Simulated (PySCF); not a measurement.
# C5H10O2Si: runs on many settings

Aim: see how C5H10O2Si (`C=CCCC(=O)O[SiH3]`) answers to the choice of functional, basis, grid and SCF options.

The runs use PySCF 2.14.0, with density-fitted response routines of our own; the level of theory stands in each step. All values are computed, except where a source is named. Atoms count from 0, in the outputs and in this text.

## Step 1: The starting structure

18 atoms, charge 0, multiplicity 1; geometry from: GFN2-xTB.

Bonds of the start (Å): C0–C1 1.32, C1–C2 1.50, C2–C3 1.54, C3–C4 1.51, C4–O5 1.20, C4–O6 1.32, O6–Si7 1.66, C0–H8 1.08, C0–H9 1.08, C1–H10 1.08, C2–H11 1.09, C2–H12 1.09, C3–H13 1.09, C3–H14 1.09, Si7–H15 1.46, Si7–H16 1.46, Si7–H17 1.46.

## Step 2: Excited states and response: HCTH407/cc-pVDZ

Job settings and geometry (Å):

```
{"job": {"kind": "uv", "xc": "HCTH407", "basis": "cc-pVDZ", "nstates": 12, "ntriplets": 5, "tda": false}, "charge": 0, "multiplicity": 1}
C     -1.538391     1.449007    -0.787789
C     -1.613553     0.576280     0.198571
C     -1.615212    -0.908238     0.011851
C     -0.381615    -1.550388     0.674421
C      0.853226    -0.988414     0.015748
O      1.350276    -1.423224    -0.988881
O      1.328181     0.082149     0.635266
Si     2.580881     0.985390     0.020570
H     -1.529661     2.511069    -0.612023
H     -1.487092     1.134273    -1.817546
H     -1.657499     0.913097     1.226147
H     -2.511682    -1.336216     0.468824
H     -1.616834    -1.152374    -1.051894
H     -0.406578    -2.630316     0.526717
H     -0.363405    -1.315851     1.738871
H      2.602057     2.016730     1.047830
H      2.209489     1.473708    -1.301028
H      3.788655     0.169635    -0.017314
```

With the program's defaults for keys left out, this is: TDDFT HCTH407/cc-pVDZ, vertical, gas phase, core orbitals frozen in the response.

The run is started by

```bash
OMP_NUM_THREADS=1 python probes_run.py task.json out
```

This one command runs all jobs of the session in turn.

Output:

```text
coarse grid: 15432 points
cycle   1  E = -636.2420462746  dE =  9.969e-01  |g| = 1.097e+00  |ddm| = 8.320e+00
cycle   2  E = -635.2905187400  dE =  9.515e-01  |g| = 2.325e+00  |ddm| = 4.567e+00
cycle   3  E = -636.4157406860  dE = -1.125e+00  |g| = 5.876e-01  |ddm| = 3.307e+00
cycle   4  E = -636.4861541828  dE = -7.041e-02  |g| = 1.681e-01  |ddm| = 8.499e-01
cycle   5  E = -636.4903437876  dE = -4.190e-03  |g| = 7.725e-02  |ddm| = 3.004e-01
cycle   6  E = -636.4917260290  dE = -1.382e-03  |g| = 1.658e-02  |ddm| = 1.378e-01
cycle   7  E = -636.4917759109  dE = -4.988e-05  |g| = 9.966e-03  |ddm| = 3.547e-02
cycle   8  E = -636.4918023247  dE = -2.641e-05  |g| = 2.103e-03  |ddm| = 1.538e-02
cycle   9  E = -636.4918033655  dE = -1.041e-06  |g| = 6.336e-04  |ddm| = 3.742e-03
final grid: 144104 points
cycle  10  E = -636.5049547307  dE = -7.177e-05  |g| = 1.075e-02  |ddm| = 1.022e-01
cycle  11  E = -636.5048842027  dE =  7.053e-05  |g| = 2.093e-02  |ddm| = 4.737e-02
cycle  12  E = -636.5049775507  dE = -9.335e-05  |g| = 5.363e-03  |ddm| = 3.029e-02
cycle  13  E = -636.5049835575  dE = -6.007e-06  |g| = 7.950e-04  |ddm| = 6.924e-03
cycle  14  E = -636.5049836751  dE = -1.176e-07  |g| = 2.501e-04  |ddm| = 1.263e-03
cycle  15  E = -636.5049836881  dE = -1.298e-08  |g| = 4.214e-05  |ddm| = 3.714e-04
cycle  16  E = -636.5049836884  dE = -3.943e-10  |g| = 1.355e-05  |ddm| = 8.716e-05
converged SCF energy = -636.5049836884

Static polarisability (au): isotropic 80.797, principal 74.240 77.229 90.921

Singlet excitations
state   eV       nm        f      main configurations
  1   5.5288    224.3   0.00321   H->L 0.84, H->L+1 0.13
  2   5.5842    222.0   0.00127   H->L+1 0.83, H->L 0.12
  3   5.6303    220.2   0.00437   H-1->L 0.90
  4   6.0080    206.4   0.04123   H->L+2 0.97
  5   6.1537    201.5   0.01721   H-1->L+2 0.99
  6   6.8489    181.0   0.03786   H-2->L+1 0.78, H-1->L+1 0.16
  7   7.2310    171.5   0.03898   H-3->L 0.50, H-1->L+1 0.17, H-3->L+1 0.15
  8   7.2728    170.5   0.01174   H-2->L+2 0.34, H-3->L 0.28, H-2->L 0.15
  9   7.3185    169.4   0.01555   H->L+3 0.62, H-3->L+1 0.11, H-2->L 0.11
 10   7.3316    169.1   0.02390   H-2->L+2 0.60, H-3->L 0.14, H-3->L+1 0.09
 11   7.4098    167.3   0.02273   H->L+3 0.29, H-2->L 0.28, H-3->L+1 0.12
 12   7.5175    164.9   0.01454   H-4->L 0.84

Triplet excitations (Tamm-Dancoff, eV): 4.5944 5.0713 5.5105 5.5653 5.8262
```

Wall time 23 s (1 thread of AMD EPYC 9R45, shared host); peak memory 0.57 GiB.

The orbitals next to the gap, with their largest atomic shares:

```
orbital     eV                      atoms
 HOMO−3  -8.05  O6 33 %, Si7 12 %, C3 7 %
 HOMO−2  -7.59  O6 38 %, O5 31 %, Si7 9 %
 HOMO−1  -6.46   C0 45 %, C1 35 %, O5 5 %
   HOMO  -6.24    O5 67 %, O6 9 %, C4 9 %
   LUMO  -0.89   C4 46 %, O5 24 %, O6 6 %
 LUMO+1  -0.67           C0 40 %, C1 38 %
 LUMO+2  -0.35           Si7 79 %, O6 4 %
```

With each of the 12 states as a Gaussian band of 0.4 eV half-width at 1/e, the curve within the window shown has maxima at 206 nm (ε 2,400), 171 nm (ε 5,300) L/(mol cm). Beyond the last state computed it falls off for lack of states. The curve at chosen wavelengths:

(nm, ε (L/mol/cm)): (159, 1278), (163, 3003), (166, 4356), (170, 5303), (174, 4950), (177, 4174), (181, 3037), (185, 2125), (188, 1691), (192, 1512), (196, 1735), (199, 2031), (203, 2355), (207, 2413), (211, 2180), (214, 1881), (218, 1434), (222, 1027), (225, 778), (229, 523), (233, 342), (236, 243), (240, 149), (244, 88), (247, 57), (251, 31)

Ground-state properties from the same run:

```
           property  computed
  dipole moment (D)      1.63
polarisability (Å³)     11.97
 HOMO–LUMO gap (eV)      5.34
      −ε(HOMO) (eV)      6.24
```

## Step 3: TDDFT and polarisability: HF/6-311G**

The job, as its differences from that of step 2:

```diff
@@ -1,2 +1,2 @@
-{"job": {"kind": "uv", "xc": "HCTH407", "basis": "cc-pVDZ", "nstates": 12, "ntriplets": 5, "tda": false}, "charge": 0, "multiplicity": 1}
+{"job": {"kind": "uv", "xc": "HF", "basis": "6-311G**", "nstates": 25, "ntriplets": 0, "tda": false, "grid": 4, "scf": {"aux": "def2-qzvpp-jkfit"}}, "charge": 0, "multiplicity": 1}
 C     -1.538391     1.449007    -0.787789
```

Method: TDDFT HF/6-311G**, vertical, gas phase, core orbitals frozen in the response.

Output:

```text
final grid: 385560 points
cycle   1  E = -633.7509796193  dE =  1.712e+00  |g| = 8.917e-01  |ddm| = 3.230e+00
cycle   2  E = -633.8786707520  dE = -1.277e-01  |g| = 6.056e-01  |ddm| = 9.435e-01
cycle   3  E = -633.9413725667  dE = -6.270e-02  |g| = 9.283e-02  |ddm| = 3.989e-01
cycle   4  E = -633.9441186577  dE = -2.746e-03  |g| = 4.062e-02  |ddm| = 1.090e-01
cycle   5  E = -633.9444774183  dE = -3.588e-04  |g| = 9.101e-03  |ddm| = 3.507e-02
cycle   6  E = -633.9445218905  dE = -4.447e-05  |g| = 4.155e-03  |ddm| = 1.293e-02
cycle   7  E = -633.9445339272  dE = -1.204e-05  |g| = 1.459e-03  |ddm| = 8.476e-03
cycle   8  E = -633.9445355236  dE = -1.596e-06  |g| = 3.989e-04  |ddm| = 3.294e-03
cycle   9  E = -633.9445356210  dE = -9.748e-08  |g| = 1.115e-04  |ddm| = 7.835e-04
cycle  10  E = -633.9445356273  dE = -6.267e-09  |g| = 3.416e-05  |ddm| = 1.796e-04
cycle  11  E = -633.9445356278  dE = -5.027e-10  |g| = 1.058e-05  |ddm| = 5.387e-05
converged SCF energy = -633.9445356278

Static polarisability (au): isotropic 74.720, principal 69.869 71.699 82.593

Singlet excitations
state   eV       nm        f      main configurations
  1   6.7014    185.0   0.00340   H-1->L+1 0.19, H-1->L+2 0.12, H-1->L+4 0.10
  2   7.7434    160.1   0.41573   H->L+1 0.33, H->L+2 0.22, H->L+4 0.20
  3   8.4770    146.3   0.03652   H->L+2 0.44, H->L+3 0.15, H->L 0.12
  4   9.1084    136.1   0.02161   H->L+5 0.50, H->L+4 0.18
  5   9.3177    133.1   0.06533   H->L+1 0.27, H->L+5 0.09, H->L+4 0.09
  6   9.4899    130.6   0.00165   H-3->L+1 0.17, H-3->L+4 0.12, H-3->L+2 0.09
  7   9.5692    129.6   0.00725   H-2->L 0.62, H-5->L 0.11
  8   9.7175    127.6   0.04195   H->L+1 0.13, H-2->L+1 0.09
  9   9.8302    126.1   0.02300   H-4->L 0.55, H-3->L 0.21
 10   9.9846    124.2   0.00499   H->L 0.10
 11  10.1216    122.5   0.06661   H->L 0.52
 12  10.2527    120.9   0.00041   H-6->L+1 0.08
 13  10.5810    117.2   0.00224   H->L+8 0.27, H->L+6 0.14, H->L+3 0.11
 14  10.7392    115.5   0.13381   H-1->L 0.62
 15  10.8564    114.2   0.04248   H->L+3 0.22, H->L+7 0.16, H->L+12 0.16
 16  11.0109    112.6   0.01206   H-4->L+1 0.11, H-3->L+3 0.11, H-4->L+3 0.11
 17  11.2661    110.1   0.00448   H-5->L 0.27, H-2->L 0.16
 18  11.4001    108.8   0.02700   H->L+10 0.18, H->L+12 0.13, H->L+8 0.12
 19  11.4275    108.5   0.03026   H->L+11 0.18, H->L+6 0.09, H->L+9 0.09
 20  11.5035    107.8   0.07480   H->L+11 0.13, H-4->L+2 0.09, H-3->L+2 0.09
 21  11.5593    107.3   0.06294   H-6->L+1 0.10, H-1->L+1 0.10, H-5->L+1 0.08
 22  11.5986    106.9   0.07488   H-1->L+1 0.17, H-1->L+3 0.08
 23  11.6050    106.8   0.35588   H->L+11 0.15
 24  11.6725    106.2   0.09264   H-4->L+4 0.08
 25  11.7174    105.8   0.42111   H-4->L+2 0.09
```

Run time: 11 s. Hardware: 1 thread of AMD EPYC 9R45, shared host; peak memory 0.86 GiB.

In short: HOMO -10.03 eV, LUMO 3.21 eV; lowest singlet 6.70 eV.

## Step 4: Indirect couplings: BLYP/6-31G

The job, as its differences from that of step 3:

```diff
@@ -1,2 +1,2 @@
-{"job": {"kind": "uv", "xc": "HF", "basis": "6-311G**", "nstates": 25, "ntriplets": 0, "tda": false, "grid": 4, "scf": {"aux": "def2-qzvpp-jkfit"}}, "charge": 0, "multiplicity": 1}
+{"job": {"kind": "j", "xc": "BLYP", "basis": "6-31G"}, "charge": 0, "multiplicity": 1}
 C     -1.538391     1.449007    -0.787789
```

Method: BLYP/6-31G indirect spin-spin coupling, non-relativistic, gas phase.

Output:

```text
coarse grid: 15432 points
cycle   1  E = -636.0087305977  dE =  1.150e+00  |g| = 1.165e+00  |ddm| = 4.077e+00
cycle   2  E = -634.7166145635  dE =  1.292e+00  |g| = 2.628e+00  |ddm| = 4.093e+00
cycle   3  E = -636.1827974959  dE = -1.466e+00  |g| = 7.293e-01  |ddm| = 3.471e+00
cycle   4  E = -636.2910785764  dE = -1.083e-01  |g| = 1.881e-01  |ddm| = 8.017e-01
cycle   5  E = -636.2955949356  dE = -4.516e-03  |g| = 1.017e-01  |ddm| = 2.528e-01
cycle   6  E = -636.2980368489  dE = -2.442e-03  |g| = 1.619e-02  |ddm| = 1.137e-01
cycle   7  E = -636.2980843830  dE = -4.753e-05  |g| = 1.039e-02  |ddm| = 2.541e-02
cycle   8  E = -636.2981136677  dE = -2.928e-05  |g| = 2.224e-03  |ddm| = 1.151e-02
cycle   9  E = -636.2981149356  dE = -1.268e-06  |g| = 7.147e-04  |ddm| = 3.161e-03
final grid: 144104 points
cycle  10  E = -636.1985269617  dE = -1.460e-05  |g| = 9.413e-03  |ddm| = 3.216e-02
cycle  11  E = -636.1984688459  dE =  5.812e-05  |g| = 1.874e-02  |ddm| = 2.774e-02
cycle  12  E = -636.1985424718  dE = -7.363e-05  |g| = 6.016e-03  |ddm| = 2.072e-02
cycle  13  E = -636.1985498620  dE = -7.390e-06  |g| = 7.886e-04  |ddm| = 5.649e-03
cycle  14  E = -636.1985499881  dE = -1.260e-07  |g| = 1.748e-04  |ddm| = 8.298e-04
cycle  15  E = -636.1985499952  dE = -7.183e-09  |g| = 4.263e-05  |ddm| = 2.723e-04
cycle  16  E = -636.1985499957  dE = -4.261e-10  |g| = 2.279e-05  |ddm| = 6.626e-05
converged SCF energy = -636.1985499957

Indirect spin-spin couplings (Hz)
  i      j    bonds     total        FC       PSO       DSO        SD
  0 C    1 C    1     82.271    90.275    -8.178     0.174         -
  0 C    2 C    2     -0.652    -0.362    -0.261    -0.029         -
  0 C    3 C    3      4.340     4.291     0.090    -0.041         -
  0 C    6 O    5     -0.716    -0.693    -0.002    -0.021         -
  0 C    8 H    1    163.901   162.667     0.488     0.746         -
  0 C    9 H    1    164.259   163.039     0.426     0.794         -
  0 C   10 H    2     -1.570     0.217    -1.322    -0.465         -
  0 C   11 H    3      7.590     7.900     0.066    -0.375         -
  0 C   12 H    3      6.039     6.269    -0.316     0.085         -
  0 C   13 H    4      0.379     0.534     0.171    -0.327         -
  0 C   14 H    4     -0.344    -0.235     0.132    -0.240         -
  0 C   16 H    7      0.209     0.024    -0.021     0.206         -
  0 C   17 H    7     -0.167    -0.013     0.053    -0.208         -
  1 C    2 C    1     51.503    52.411    -1.149     0.240         -
  1 C    3 C    2     -3.063    -2.947    -0.168     0.052         -
  1 C    4 C    3      0.736     0.640     0.002     0.094         -
  1 C    6 O    4      0.204     0.228     0.024    -0.048         -
  1 C    8 H    2     -3.321    -1.396    -1.462    -0.463         -
  1 C    9 H    2     -3.808    -1.801    -1.577    -0.429         -
  1 C   10 H    1    161.586   160.310     0.222     1.054         -
  1 C   11 H    2     -7.452    -7.380    -0.022    -0.050         -
  1 C   12 H    2     -3.300    -2.990    -0.264    -0.046         -
  1 C   13 H    3      8.491     8.694     0.158    -0.361         -
  1 C   14 H    3      2.983     2.867    -0.052     0.167         -
  2 C    3 C    1     39.113    38.937    -0.069     0.245         -
  2 C    4 C    2     -3.417    -3.341    -0.182     0.107         -
  2 C    5 O    3     -0.575    -0.690     0.110     0.005         -
  2 C    6 O    3      0.401     0.396     0.013    -0.008         -
  2 C    7 Si   4      0.157     0.160    -0.034     0.035    -0.004
  2 C    8 H    3     11.508    11.864     0.081    -0.437         -
  2 C    9 H    3      7.922     8.011    -0.154     0.065         -
  2 C   10 H    2      3.801     3.975    -0.030    -0.144         -
  2 C   11 H    1    152.884   150.994     0.889     1.001         -
  2 C   12 H    1    155.573   153.785     0.720     1.067         -
  2 C   13 H    2     -4.001    -4.112     0.147    -0.036         -
  2 C   14 H    2     -4.205    -4.353     0.169    -0.021         -
  2 C   16 H    5      0.244     0.274     0.026    -0.057         -
  3 C    4 C    1     67.664    68.608    -1.300     0.355         -
  3 C    5 O    2     -1.315    -2.300     0.969     0.016         -
  3 C    6 O    2    -16.647   -17.019     0.401    -0.029         -
  3 C    7 Si   3     -3.249    -3.109    -0.071     0.058    -0.127
  3 C    8 H    4     -1.681    -1.538     0.116    -0.259         -
  3 C    9 H    4     -1.650    -1.593     0.061    -0.119         -
  3 C   10 H    3      2.074     1.998    -0.011     0.087         -
  3 C   11 H    2     -4.111    -4.257     0.161    -0.014         -
  3 C   12 H    2     -2.895    -2.994     0.085     0.014         -
  3 C   13 H    1    157.355   155.449     0.840     1.065         -
  3 C   14 H    1    157.296   155.394     0.791     1.111         -
  3 C   15 H    4     -0.536    -0.375     0.059    -0.220         -
  3 C   16 H    4     -0.202    -0.055     0.063    -0.211         -
  4 C    5 O    1     24.649    12.520    12.306    -0.177         -
  4 C    6 O    1     27.629    22.105     5.755    -0.231         -
  4 C    7 Si   2      2.691     2.601     0.104     0.019    -0.034
  4 C    9 H    5      0.246     0.112    -0.024     0.158         -
  4 C   11 H    3      9.793     9.836     0.207    -0.251         -
  4 C   12 H    3      2.461     2.232    -0.100     0.330         -
  4 C   13 H    2     -3.820    -3.822    -0.214     0.216         -
  4 C   14 H    2     -5.450    -5.562    -0.128     0.240         -
  4 C   15 H    3      5.692     6.126    -0.001    -0.434         -
  4 C   16 H    3      0.723     0.933    -0.210     0.000         -
  4 C   17 H    3      0.468     0.724    -0.204    -0.052         -
  5 O    7 Si   3      2.551     1.821     0.440     0.003     0.288
  5 O   13 H    3     -0.431    -0.788     0.369    -0.011         -
  5 O   14 H    3     -1.279    -1.756     0.203     0.275         -
  5 O   15 H    4     -0.216    -0.499     0.037     0.246         -
  5 O   16 H    4     -0.525    -0.588     0.146    -0.083         -
  5 O   17 H    4     -0.491    -0.568     0.147    -0.070         -
  6 O    7 Si   1    -29.245   -26.448    -3.761     0.071     0.893
  6 O    8 H    6      0.286     0.309    -0.002    -0.021         -
  6 O    9 H    6      0.242     0.248     0.004    -0.010         -
  6 O   10 H    5     -0.680    -0.596     0.055    -0.139         -
  6 O   11 H    4     -0.766    -0.826    -0.074     0.135         -
  6 O   13 H    3     -4.025    -4.214     0.000     0.190         -
  6 O   14 H    3     -0.479    -0.411     0.118    -0.186         -
  6 O   15 H    2    -19.033   -18.930    -0.066    -0.037         -
  6 O   16 H    2     -2.039    -2.010    -0.118     0.089         -
  6 O   17 H    2     -2.079    -2.049    -0.129     0.099         -
  7 Si  11 H    5     -0.151    -0.233    -0.120     0.216    -0.013
  7 Si  13 H    4     -1.593    -1.669    -0.141     0.258    -0.041
  7 Si  14 H    4     -0.216    -0.194    -0.134     0.191    -0.079
  7 Si  15 H    1   -217.142  -217.756     1.357    -0.334    -0.407
  7 Si  16 H    1   -216.815  -217.453     1.470    -0.354    -0.479
  7 Si  17 H    1   -214.806  -215.482     1.488    -0.340    -0.473
  8 H    9 H    2     -3.178    -1.455     1.439    -3.162         -
  8 H   10 H    3     11.098    11.810    -0.269    -0.443         -
  8 H   11 H    4     -2.806    -1.783     0.548    -1.571         -
  8 H   12 H    4     -1.270    -0.188     0.436    -1.518         -
  8 H   13 H    5     -0.549     0.249     0.563    -1.361         -
  8 H   14 H    5     -0.466     0.049     0.329    -0.844         -
  8 H   15 H    8      0.186     0.018    -0.096     0.264         -
  8 H   16 H    8      0.499     0.097    -0.128     0.531         -
  8 H   17 H    8     -0.648     0.060     0.156    -0.863         -
  9 H   10 H    3     15.557    18.078     0.565    -3.086         -
  9 H   11 H    4     -3.121    -2.389     0.366    -1.098         -
  9 H   12 H    4      0.481    -0.476    -0.902     1.859         -
  9 H   13 H    5     -0.504    -0.042     0.381    -0.843         -
  9 H   14 H    5     -0.603     0.074     0.477    -1.154         -
  9 H   15 H    8     -0.354     0.012     0.110    -0.476         -
  9 H   16 H    8      0.750     0.124    -0.237     0.862         -
  9 H   17 H    8     -0.568     0.012     0.130    -0.710         -
 10 H   11 H    3      3.882     4.062     0.141    -0.321         -
 10 H   12 H    3      9.746    11.423     0.951    -2.628         -
 10 H   13 H    4     -1.044    -0.305     0.659    -1.398         -
 10 H   14 H    4      0.803    -0.109    -0.587     1.499         -
 10 H   15 H    7      0.169     0.002    -0.108     0.275         -
 10 H   16 H    7     -0.270    -0.030     0.096    -0.336         -
 10 H   17 H    7     -0.731    -0.012     0.201    -0.920         -
 11 H   12 H    2    -16.077   -15.118     0.891    -1.851         -
 11 H   13 H    3      4.618     4.652     0.052    -0.086         -
 11 H   14 H    3      4.319     4.322     0.109    -0.112         -
 11 H   15 H    6     -0.543    -0.033     0.314    -0.825         -
 11 H   16 H    6     -0.229     0.264     0.357    -0.850         -
 11 H   17 H    6     -0.719    -0.068     0.365    -1.016         -
 12 H   13 H    3      3.686     3.633     0.016     0.037         -
 12 H   14 H    3     12.477    13.918     1.047    -2.488         -
 12 H   15 H    6     -0.614    -0.003     0.250    -0.861         -
 12 H   17 H    6     -0.579    -0.015     0.227    -0.791         -
 13 H   14 H    2    -13.873   -12.934     0.958    -1.896         -
 13 H   15 H    5     -0.707     0.113     0.360    -1.179         -
 13 H   16 H    5     -0.708     0.003     0.369    -1.079         -
 14 H   15 H    5     -0.154     0.132     0.036    -0.322         -
 14 H   16 H    5     -0.717     0.077     0.298    -1.092         -
 14 H   17 H    5     -0.462     0.118     0.174    -0.754         -
 15 H   16 H    2      8.964    11.065     0.065    -2.165         -
 15 H   17 H    2      9.466    11.567     0.096    -2.197         -
 16 H   17 H    2      8.944    10.856     0.058    -1.970         -
```

It took 12 s on 1 thread of AMD EPYC 9R45, shared host; peak memory 0.5 GiB.

This basis has no tight s functions, so the Fermi-contact terms are rough.

Couplings of 1 Hz or more over one to four bonds, nine at most for each number, with means over like pairs (isotopes 13C, 1H, 17O, 29Si):

```
   pair  bonds  J (Hz)  Fermi contact (Hz)  dihedral (°)
Si7–H15      1  -216.3              -216.9             –
  C0–H9      1   164.3               163.0             –
  C0–H8      1   163.9               162.7             –
 C1–H10      1   161.6               160.3             –
 C3–H13      1   157.3               155.4             –
 C2–H11      1   154.2               152.4             –
  C0–C1      1    82.3                90.3             –
  C3–C4      1    67.7                68.6             –
  C1–C2      1    51.5                52.4             –
  C3–O6      2   -16.6               -17.0             –
H11–H12      2   -16.1               -15.1             –
H13–H14      2   -13.9               -12.9             –
H15–H16      2     9.1                11.2             –
 O6–H15      2    -7.7                -7.7             –
 C1–H11      2    -5.4                -5.2             –
 C4–H13      2    -4.6                -4.7             –
 C2–H13      2    -4.1                -4.2             –
  C1–H9      2    -3.8                -1.8             –
 H9–H10      3    15.6                18.1           180
  C2–H8      3    11.5                11.9          -179
 H8–H10      3    11.1                11.8            -1
H11–H13      3     8.5                 9.3             –
  C2–H9      3     7.9                 8.0             1
 C0–H11      3     6.8                 7.1             –
H10–H11      3     6.8                 7.7             –
 C4–H11      3     6.1                 6.0             –
 C1–H13      3     5.7                 5.8             –
 H8–H11      4    -2.0                -1.0             –
  C3–H8      4    -1.7                -1.5             –
  C3–H9      4    -1.6                -1.6             –
 H9–H11      4    -1.3                -1.4             –
```

Means hide unlike values in this fixed geometry: O6–H15 from -19.0 to -2.0 Hz; C1–H11 from -7.5 to -3.3 Hz; H11–H13 from 4.6 to 12.5 Hz. They hold only if the pairs exchange fast.

The spin-dipole term was solved for some atoms only; pairs without it lack that part.

The response was solved for the nuclei of C, H, Si alone, so couplings that need other nuclei can be missing.

Quadrupole couplings from the field gradients of the same density:

```
atom  isotope  eQq/h (MHz)     η
  O5      17O        9.249  0.05
  O6      17O       -8.039  0.13
```

(Part 1 of 2 ends here.)
